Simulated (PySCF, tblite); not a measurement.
**C₃H₁₄Ge₂OSi: geometry, infrared bands and NMR shifts**

Aim: predict the infrared bands and NMR shifts of C₃H₁₄Ge₂OSi (`[CH3][GeH2][SiH2][C@@H](C)[O][GeH3]`).

Programs: tblite 0.8.0 and PySCF 2.14.0, with density-fitted response routines of our own. Each step states its level of theory. These are calculated values for one molecule in the gas phase, unless marked as measured. Atoms are numbered from 0 throughout.

### 1 Starting geometry

21 atoms, charge 0, multiplicity 1; geometry from: force field or distance geometry start.

Bonds of the start (Å): C0–Ge1 1.94, Ge1–Si2 2.31, Si2–C3 1.89, C3–C4 1.54, C3–O5 1.41, O5–Ge6 1.81, C0–H7 1.11, C0–H8 1.11, C0–H9 1.12, Ge1–H10 1.56, Ge1–H11 1.54, Si2–H12 1.47, Si2–H13 1.47, C3–H14 1.11, C4–H15 1.11, C4–H16 1.11, C4–H17 1.11, Ge6–H18 1.55, Ge6–H19 1.54, Ge6–H20 1.56.

### 2 Relaxing the molecule with GFN2-xTB

Job settings and geometry (Å):

```
{"job": {"kind": "relax", "xc": "GFN2-xTB", "basis": "xTB"}, "charge": 0, "multiplicity": 1}
C      2.608300     1.103200     0.173400
Ge     2.292100    -0.529900    -0.833700
Si     0.489700    -1.657600     0.070500
C     -1.028600    -0.538100    -0.022000
C     -2.256600    -1.313600     0.486900
O     -0.794400     0.571800     0.810400
Ge    -1.580100     2.035200     0.101500
H      2.736800     0.869800     1.253400
H      3.517400     1.604000    -0.206600
H      1.724700     1.780000     0.053800
H      3.550700    -1.438100    -0.730100
H      2.008200    -0.191500    -2.305700
H      0.753100    -2.005200     1.477400
H      0.239600    -2.877700    -0.714000
H     -1.156100    -0.279200    -1.088900
H     -2.128700    -1.613000     1.553200
H     -2.419500    -2.215200    -0.138000
H     -3.160500    -0.678200     0.402000
H     -3.101400     1.791200    -0.068600
H     -0.932000     2.354600    -1.262100
H     -1.371600     3.244500     1.059500
```

Command:

```sh
OMP_NUM_THREADS=1 python probes_run.py task.json out
```

This one command runs all jobs of the session in turn.

The program printed:

```text
step      E/eV     max force
  0    -631.28676    1.482
  1    -631.41248    0.873
  2    -631.50162    0.517
  3    -631.52588    0.368
  4    -631.55554    0.286
  5    -631.56362    0.284
  6    -631.58243    0.352
  7    -631.59613    0.408
  8    -631.60908    0.293
  9    -631.61587    0.216
 10    -631.62096    0.187
 11    -631.62601    0.195
 12    -631.63200    0.221
 13    -631.63774    0.185
 14    -631.64281    0.178
 15    -631.64703    0.142
 16    -631.65074    0.154
 17    -631.65432    0.177
 18    -631.65818    0.241
 19    -631.66301    0.235
 20    -631.66902    0.209
 21    -631.67504    0.192
 22    -631.68005    0.160
 23    -631.68381    0.140
 24    -631.68616    0.105
 25    -631.68797    0.094
 26    -631.69000    0.118
 27    -631.69225    0.114
 28    -631.69449    0.107
 29    -631.69637    0.092
 30    -631.69772    0.077
 31    -631.69879    0.065
 32    -631.69974    0.063
 33    -631.70056    0.070
 34    -631.70122    0.046
 35    -631.70178    0.056
 36    -631.70236    0.054
 37    -631.70302    0.078
 38    -631.70362    0.073
 39    -631.70400    0.045
 40    -631.70421    0.029
 41    -631.70441    0.037
 42    -631.70470    0.051
 43    -631.70507    0.052
 44    -631.70541    0.034
 45    -631.70567    0.031
 46    -631.70593    0.038
 47    -631.70628    0.056
 48    -631.70678    0.064
 49    -631.70733    0.053
 50    -631.70781    0.052
 51    -631.70826    0.048
 52    -631.70878    0.058
 53    -631.70938    0.065
 54    -631.70990    0.053
 55    -631.71027    0.046
 56    -631.71060    0.043
 57    -631.71104    0.060
 58    -631.71163    0.072
 59    -631.71224    0.060
 60    -631.71272    0.060
 61    -631.71311    0.041
 62    -631.71355    0.048
 63    -631.71419    0.070
 64    -631.71497    0.070
 65    -631.71561    0.060
 66    -631.71595    0.034
 67    -631.71612    0.033
 68    -631.71628    0.045
 69    -631.71648    0.055
 70    -631.71672    0.044
 71    -631.71690    0.019
 72    -631.71700    0.020
 73    -631.71712    0.037
 74    -631.71724    0.042
 75    -631.71737    0.034
 76    -631.71747    0.020
 77    -631.71754    0.020
 78    -631.71762    0.021
 79    -631.71771    0.025
 80    -631.71782    0.027
 81    -631.71794    0.025
 82    -631.71808    0.027
 83    -631.71825    0.033
 84    -631.71852    0.036
 85    -631.71896    0.042
 86    -631.71962    0.049
 87    -631.72037    0.057
 88    -631.72103    0.053
 89    -631.72160    0.054
 90    -631.72148    0.089
 91    -631.72249    0.048
 92    -631.72285    0.044
 93    -631.72389    0.043
 94    -631.72450    0.059
 95    -631.72536    0.076
 96    -631.72658    0.082
 97    -631.72873    0.091
 98    -631.73068    0.104
 99    -631.73049    0.219
100    -631.73318    0.156
101    -631.73526    0.087
102    -631.73672    0.078
103    -631.73804    0.086
104    -631.73889    0.061
105    -631.73977    0.050
106    -631.74042    0.059
107    -631.74113    0.098
108    -631.74188    0.059
109    -631.74280    0.048
110    -631.74380    0.064
111    -631.74487    0.074
112    -631.74602    0.072
113    -631.74704    0.066
114    -631.74792    0.050
115    -631.74868    0.059
116    -631.74940    0.077
117    -631.75032    0.080
118    -631.75177    0.074
119    -631.75287    0.056
120    -631.75360    0.066
121    -631.75429    0.077
122    -631.75490    0.071
123    -631.75559    0.059
124    -631.75623    0.055
125    -631.75688    0.063
126    -631.75749    0.059
127    -631.75831    0.063
128    -631.75928    0.060
129    -631.76028    0.067
130    -631.76104    0.061
131    -631.76167    0.060
132    -631.76227    0.062
133    -631.76294    0.054
134    -631.76353    0.049
135    -631.76391    0.048
136    -631.76435    0.059
137    -631.76485    0.042
138    -631.76540    0.036
139    -631.76559    0.034
140    -631.76582    0.030
141    -631.76595    0.025
142    -631.76605    0.023
143    -631.76611    0.019
144    -631.76620    0.017
145    -631.76628    0.018
146    -631.76638    0.022
147    -631.76651    0.025
148    -631.76667    0.026
149    -631.76687    0.026
150    -631.76705    0.027
151    -631.76719    0.023
152    -631.76732    0.022
153    -631.76746    0.025
154    -631.76766    0.026
155    -631.76791    0.031
156    -631.76819    0.031
157    -631.76841    0.024
158    -631.76856    0.020
159    -631.76868    0.023
160    -631.76880    0.024
161    -631.76894    0.020
162    -631.76906    0.017
163    -631.76915    0.017
164    -631.76922    0.019
165    -631.76929    0.021
166    -631.76937    0.020
167    -631.76948    0.019
168    -631.76959    0.026
169    -631.76969    0.021
170    -631.76979    0.022
171    -631.76993    0.030
172    -631.77012    0.031
173    -631.77034    0.038
174    -631.77059    0.039
175    -631.77083    0.032
176    -631.77108    0.034
177    -631.77134    0.038
178    -631.77157    0.030
179    -631.77176    0.034
180    -631.77195    0.035
181    -631.77218    0.036
182    -631.77245    0.038
183    -631.77270    0.030
184    -631.77289    0.034
185    -631.77307    0.038
186    -631.77329    0.037
187    -631.77363    0.035
188    -631.77397    0.036
189    -631.77425    0.043
190    -631.77446    0.040
191    -631.77464    0.031
192    -631.77479    0.021
193    -631.77491    0.021
194    -631.77505    0.034
195    -631.77524    0.042
196    -631.77550    0.040
197    -631.77574    0.028
198    -631.77592    0.036
199    -631.77606    0.045
200    -631.77624    0.040
201    -631.77640    0.031
202    -631.77653    0.028
203    -631.77663    0.016
204    -631.77672    0.024
205    -631.77682    0.024
206    -631.77692    0.024
207    -631.77702    0.029
208    -631.77713    0.029
209    -631.77727    0.026
210    -631.77744    0.032
211    -631.77759    0.027
212    -631.77771    0.034
213    -631.77781    0.035
214    -631.77792    0.027
215    -631.77802    0.023
216    -631.77810    0.021
217    -631.77816    0.023
218    -631.77822    0.022
219    -631.77828    0.022
220    -631.77834    0.018
221    -631.77839    0.024
222    -631.77844    0.027
223    -631.77849    0.023
224    -631.77853    0.015
225    -631.77856    0.012
226    -631.77860    0.014
227    -631.77864    0.014
228    -631.77869    0.017
229    -631.77876    0.016
230    -631.77881    0.019
231    -631.77887    0.018
232    -631.77895    0.022
233    -631.77904    0.024
234    -631.77912    0.020
235    -631.77919    0.017
236    -631.77924    0.018
237    -631.77929    0.019
238    -631.77933    0.015
239    -631.77937    0.014
240    -631.77941    0.020
241    -631.77945    0.023
242    -631.77950    0.021
243    -631.77954    0.014
244    -631.77959    0.015
245    -631.77963    0.018
246    -631.77966    0.020
247    -631.77969    0.013
248    -631.77970    0.011
249    -631.77973    0.009
```

Hardware: 1 thread of Arm Neoverse V1, shared host.

Along the way: (not every step is listed)

| step | energy from step 0 (eV) | largest force (eV/Å) |
| --- | --- | --- |
| 0 | 0.0000 | 1.4823 |
| 1 | -0.1257 | 0.8729 |
| 2 | -0.2149 | 0.5167 |
| 3 | -0.2391 | 0.3676 |
| 4 | -0.2688 | 0.2861 |
| 5 | -0.2769 | 0.2837 |
| 6 | -0.2957 | 0.3520 |
| 7 | -0.3094 | 0.4080 |
| 8 | -0.3223 | 0.2925 |
| 31 | -0.4120 | 0.0645 |
| 54 | -0.4231 | 0.0528 |
| 77 | -0.4308 | 0.0199 |
| 100 | -0.4464 | 0.1556 |
| 123 | -0.4688 | 0.0595 |
| 146 | -0.4796 | 0.0217 |
| 169 | -0.4829 | 0.0213 |
| 192 | -0.4880 | 0.0214 |
| 215 | -0.4913 | 0.0229 |
| 238 | -0.4926 | 0.0146 |
| 244 | -0.4928 | 0.0153 |
| 245 | -0.4929 | 0.0184 |
| 246 | -0.4929 | 0.0199 |
| 247 | -0.4929 | 0.0135 |
| 248 | -0.4929 | 0.0108 |
| 249 | -0.4930 | 0.0093 |

Distances of close pairs at the start and the end, largest changes first:

| bond | before (Å) | after (Å) | change (Å) |
| --- | --- | --- | --- |
| Ge6–H20 | 1.557 | 1.489 | -0.068 |
| O5–Ge6 | 1.806 | 1.749 | -0.057 |
| Ge6–H18 | 1.550 | 1.505 | -0.045 |
| Ge6–H19 | 1.543 | 1.505 | -0.038 |
| Ge1–H10 | 1.556 | 1.521 | -0.035 |
| C0–H9 | 1.119 | 1.087 | -0.033 |
| C0–Ge1 | 1.945 | 1.973 | +0.029 |
| Ge1–H11 | 1.537 | 1.509 | -0.028 |

The end geometry stands in the next job.

### 3 Vibrational analysis with GFN2-xTB

Job settings and geometry (Å):

```
{"job": {"kind": "ir", "xc": "GFN2-xTB", "basis": "xTB"}, "charge": 0, "multiplicity": 1}
C      2.633336     1.033306     0.656038
Ge     2.182235    -0.328421    -0.698787
Si     0.511570    -1.833187    -0.062402
C     -1.076537    -0.811992    -0.384081
C     -2.219313    -1.112227     0.566157
O     -0.603719     0.533381    -0.259707
Ge    -1.583278     1.982325    -0.265778
H      2.968096     0.562000     1.577692
H      3.425571     1.690448     0.305107
H      1.759679     1.638808     0.882178
H      3.485969    -1.037747    -1.030263
H      1.886473     0.388401    -1.993280
H      0.554244    -2.157140     1.370986
H      0.415783    -3.103911    -0.790686
H     -1.432811    -0.960157    -1.412210
H     -1.917917    -0.902385     1.590655
H     -2.498136    -2.160281     0.487807
H     -3.089812    -0.494959     0.327498
H     -2.399195     2.074910     0.996005
H     -2.489821     1.991434    -1.467130
H     -0.521337     3.024338    -0.323714
```

The program printed:

```text
mode    cm-1     km/mol
  1      21.5      0.26
  2      48.5      0.47
  3      60.3      0.22
  4      77.0      1.16
  5     120.9      1.64
  6     136.5      0.85
  7     139.4      0.20
  8     157.6      2.55
  9     194.8      0.80
 10     256.0      0.90
 11     268.4      2.80
 12     359.6     41.57
 13     381.0     13.33
 14     390.6      4.55
 15     441.5      7.55
 16     499.1    101.93
 17     564.1     71.33
 18     570.7     78.66
 19     581.4     55.40
 20     587.2    104.52
 21     609.4     69.02
 22     623.2    352.58
 23     673.3    224.36
 24     701.4     42.78
 25     751.5    347.83
 26     775.8    277.77
 27     800.8    174.29
 28     817.8     55.56
 29     828.3    275.99
 30     836.1     34.30
 31     880.5    185.54
 32     923.7     31.51
 33    1002.2     10.33
 34    1076.1     58.56
 35    1115.0      3.30
 36    1246.1      7.18
 37    1304.4      4.52
 38    1323.1      2.01
 39    1396.4      5.32
 40    1463.9      0.08
 41    1465.3      0.26
 42    1481.7      3.09
 43    1490.3      2.98
 44    1852.7    487.70
 45    1911.9    135.14
 46    1940.8    443.20
 47    1972.6    548.06
 48    2086.3    356.45
 49    2189.6    335.00
 50    2209.5    321.28
 51    2854.3     60.71
 52    2948.2     56.30
 53    3002.5     30.14
 54    3007.2     18.69
 55    3016.3     31.62
 56    3019.7     23.80
 57    3032.8     25.41
```

Which atoms move in the most intense modes:

| cm⁻¹ | km/mol | atoms |
| --- | --- | --- |
| 623 | 352.6 | H10 44 %, H11 14 % |
| 752 | 347.8 | H20 38 %, H19 28 %, H18 24 % |
| 1853 | 487.7 | H10 85 %, H11 14 % |
| 1941 | 443.2 | H11 84 %, H10 13 % |
| 1973 | 548.1 | H18 49 %, H19 48 % |
| 2086 | 356.4 | H20 92 % |
| 2190 | 335.0 | H12 96 % |
| 2210 | 321.3 | H13 96 % |

### 4 Nuclear shieldings: PBE0/pcSseg-1

Settings changed since step 3:

```diff
@@ -1,2 +1,2 @@
-{"job": {"kind": "ir", "xc": "GFN2-xTB", "basis": "xTB"}, "charge": 0, "multiplicity": 1}
+{"job": {"kind": "nmr", "xc": "PBE0", "basis": "pcSseg-1"}, "charge": 0, "multiplicity": 1}
 C      2.633336     1.033306     0.656038
```

Method: GIAO PBE0/pcSseg-1 NMR shielding, non-relativistic, gas phase.

The program printed:

```text
coarse grid: 76576 points
cycle   1  E = -4639.9297992940  dE = -9.096e-01  |g| = 1.385e+00  |ddm| = 4.172e+00
cycle   2  E = -4639.6535700072  dE =  2.762e-01  |g| = 1.773e+00  |ddm| = 1.998e+00
cycle   3  E = -4640.0815398984  dE = -4.280e-01  |g| = 3.976e-01  |ddm| = 1.611e+00
cycle   4  E = -4640.1092933886  dE = -2.775e-02  |g| = 9.027e-02  |ddm| = 3.315e-01
cycle   5  E = -4640.1103037733  dE = -1.010e-03  |g| = 1.616e-02  |ddm| = 7.689e-02
cycle   6  E = -4640.1103539738  dE = -5.020e-05  |g| = 5.884e-03  |ddm| = 1.869e-02
cycle   7  E = -4640.1103610908  dE = -7.117e-06  |g| = 9.485e-04  |ddm| = 5.135e-03
final grid: 158048 points
cycle   8  E = -4640.1102989152  dE = -2.117e-08  |g| = 1.134e-03  |ddm| = 3.134e-03
cycle   9  E = -4640.1102986816  dE =  2.336e-07  |g| = 1.575e-03  |ddm| = 2.687e-03
cycle  10  E = -4640.1102991863  dE = -5.047e-07  |g| = 2.284e-04  |ddm| = 1.540e-03
cycle  11  E = -4640.1102991949  dE = -8.595e-09  |g| = 3.835e-05  |ddm| = 1.755e-04
cycle  12  E = -4640.1102991951  dE = -2.437e-10  |g| = 5.596e-06  |ddm| = 3.847e-05
converged SCF energy = -4640.1102991951

GIAO shielding tensors (ppm)
atom      isotropic    diamagn.    paramagn.     s11        s22        s33       span
  0 C      191.861     252.192     -60.331    187.825    191.114    196.644      8.819
  1 Ge    1596.273    2757.397   -1161.124   1530.318   1558.819   1699.682    169.364
  2 Si     390.717     881.699    -490.982    328.250    386.303    457.597    129.347
  3 C      120.192     246.659    -126.467     88.540    100.414    171.623     83.083
  4 C      161.748     250.018     -88.270    150.863    153.911    180.469     29.606
  5 O      300.685     408.525    -107.840    259.743    282.786    359.525     99.782
  6 Ge    1423.608    2757.934   -1334.327   1287.701   1344.531   1638.592    350.891
  7 H       31.421      30.656       0.765     26.455     28.148     39.662     13.206
  8 H       31.233      29.061       2.172     25.874     27.455     40.369     14.495
  9 H       31.251      34.213      -2.962     24.353     30.940     38.461     14.107
 10 H       28.178      29.675      -1.497     21.087     22.651     40.796     19.709
 11 H       28.033      31.452      -3.420     21.656     23.619     38.823     17.167
 12 H       27.771      30.346      -2.575     24.423     26.549     32.342      7.919
 13 H       27.474      29.566      -2.092     23.349     25.433     33.639     10.289
 14 H       27.800      32.065      -4.265     25.113     25.613     32.675      7.562
 15 H       30.281      31.827      -1.546     27.368     28.707     34.768      7.400
 16 H       30.248      28.942       1.306     25.489     28.137     37.119     11.629
 17 H       29.863      30.458      -0.595     24.909     29.207     35.474     10.564
 18 H       26.677      29.972      -3.295     19.618     22.968     37.446     17.829
 19 H       26.914      29.738      -2.825     20.411     22.158     38.172     17.761
 20 H       27.158      30.609      -3.452     19.285     24.639     37.549     18.264
```

Wall time 66 s (1 thread of Arm Neoverse V1, shared host); peak memory 1.1 GiB.

The references, computed at this level on geometries of the same kind, shield at (ppm): ¹H TMS 31.72, ¹³C TMS 186.9, ²⁹Si TMS 349.2, ¹⁷O H2O 336.1, ⁷³Ge GeMe4 1331. Their shielding less the atom's gives the shift. The references are single molecules in the gas phase, so shifts against H2O, NH3, PH3, H3PO4 or CFCl3 are not on the usual liquid scales and can be off by tens of ppm. Atoms listed in one row are averaged.

| atoms | environment | σ (ppm) | δ (ppm) |
| --- | --- | --- | --- |
| C3 | sp3 CH bonded to O and Si | 120.2 | 66.7 |
| C4 | methyl carbon | 161.7 | 25.2 |
| C0 | methyl carbon bonded to Ge | 191.9 | -4.9 |
| H18, H19, H20 | hydrogen on a germanium bonded to O | 26.92 | 4.80 |
| H13 | hydrogen on a silicon bonded to C, Ge | 27.47 | 4.24 |
| H12 | hydrogen on a silicon bonded to C, Ge | 27.77 | 3.95 |
| H14 | hydrogen on an sp3 CH bonded to O and Si | 27.80 | 3.92 |
| H11 | hydrogen on a germanium bonded to C, Si | 28.03 | 3.68 |
| H10 | hydrogen on a germanium bonded to C, Si | 28.18 | 3.54 |
| H15, H16, H17 | hydrogen on a methyl carbon | 30.13 | 1.59 |
| H7, H8, H9 | hydrogen on a methyl carbon bonded to Ge | 31.30 | 0.42 |
| Ge6 | germanium bonded to O, 3 H | 1424 | -93 |
| Ge1 | germanium bonded to C, Si, 2 H | 1596 | -265 |
| Si2 | silicon bonded to C, Ge, 2 H | 390.7 | -41.6 |
| O5 | oxygen bonded to C, Ge | 300.7 | 35.4 |

The run also stored atomic charges by several schemes (e):

| atoms | Mulliken | IAO | Hirshfeld | ESP fit |
| --- | --- | --- | --- | --- |
| C0 | -0.54 | -0.66 | -0.20 | -0.40 |
| Ge1 | -0.01 | 0.37 | 0.23 | 0.36 |
| Si2 | 0.55 | 0.47 | 0.24 | 0.03 |
| C3 | -0.19 | -0.15 | -0.04 | 0.29 |
| C4 | -0.27 | -0.42 | -0.13 | -0.48 |
| O5 | -0.76 | -0.63 | -0.22 | -0.33 |
| Ge6 | 0.53 | 0.72 | 0.39 | 0.37 |

Mayer bond orders: C0–Ge1 0.99, Ge1–Si2 0.91, Si2–C3 0.85, C3–C4 1.06, C3–O5 0.84, O5–Ge6 0.78.

### 5 Results

| quantity | value |
| --- | --- |
| strongest single infrared mode (GFN2-xTB) | 1973 cm⁻¹, 548 km/mol |
| zero-point energy (GFN2-xTB) | 92.2 kcal/mol |
| ¹³C shifts against TMS (PBE0/pcSseg-1) | 66.7, 25.2, -4.9 ppm |
| ¹H shifts against TMS (PBE0/pcSseg-1, means over atoms taken as alike) | 4.80, 4.24, 3.95, 3.92, 3.68, 3.54, 1.59, 0.42 ppm |
| ⁷³Ge shifts against GeMe4 (PBE0/pcSseg-1) | -93, -265 ppm |
| ²⁹Si shifts against TMS (PBE0/pcSseg-1) | -41.6 ppm |
| ¹⁷O shifts against H2O (PBE0/pcSseg-1) | 35.4 ppm |

In words: Over 249 steps the energy fell by 0.493 eV; of the close pairs, Ge6–H20 changed most, 1.557 to 1.489 Å. No mode is imaginary among the 57: a minimum at this level. The strongest single mode, at 1973 cm⁻¹, moves mainly H18 and H19. Unscaled tight-binding wavenumbers are off by several per cent, some by more. Its intensities can rank the bands wrongly. The most deshielded carbon is C3 (sp3 CH bonded to O and Si), at 66.7 ppm: pulled downfield by the heteroatom. At PBE0/pcSseg-1: Shielding is most anisotropic at Ge6 (span 351 ppm, paramagnetic term -1334 ppm). Spin-orbit coupling is left out, which matters for shieldings and couplings at and beside the heavy atoms.
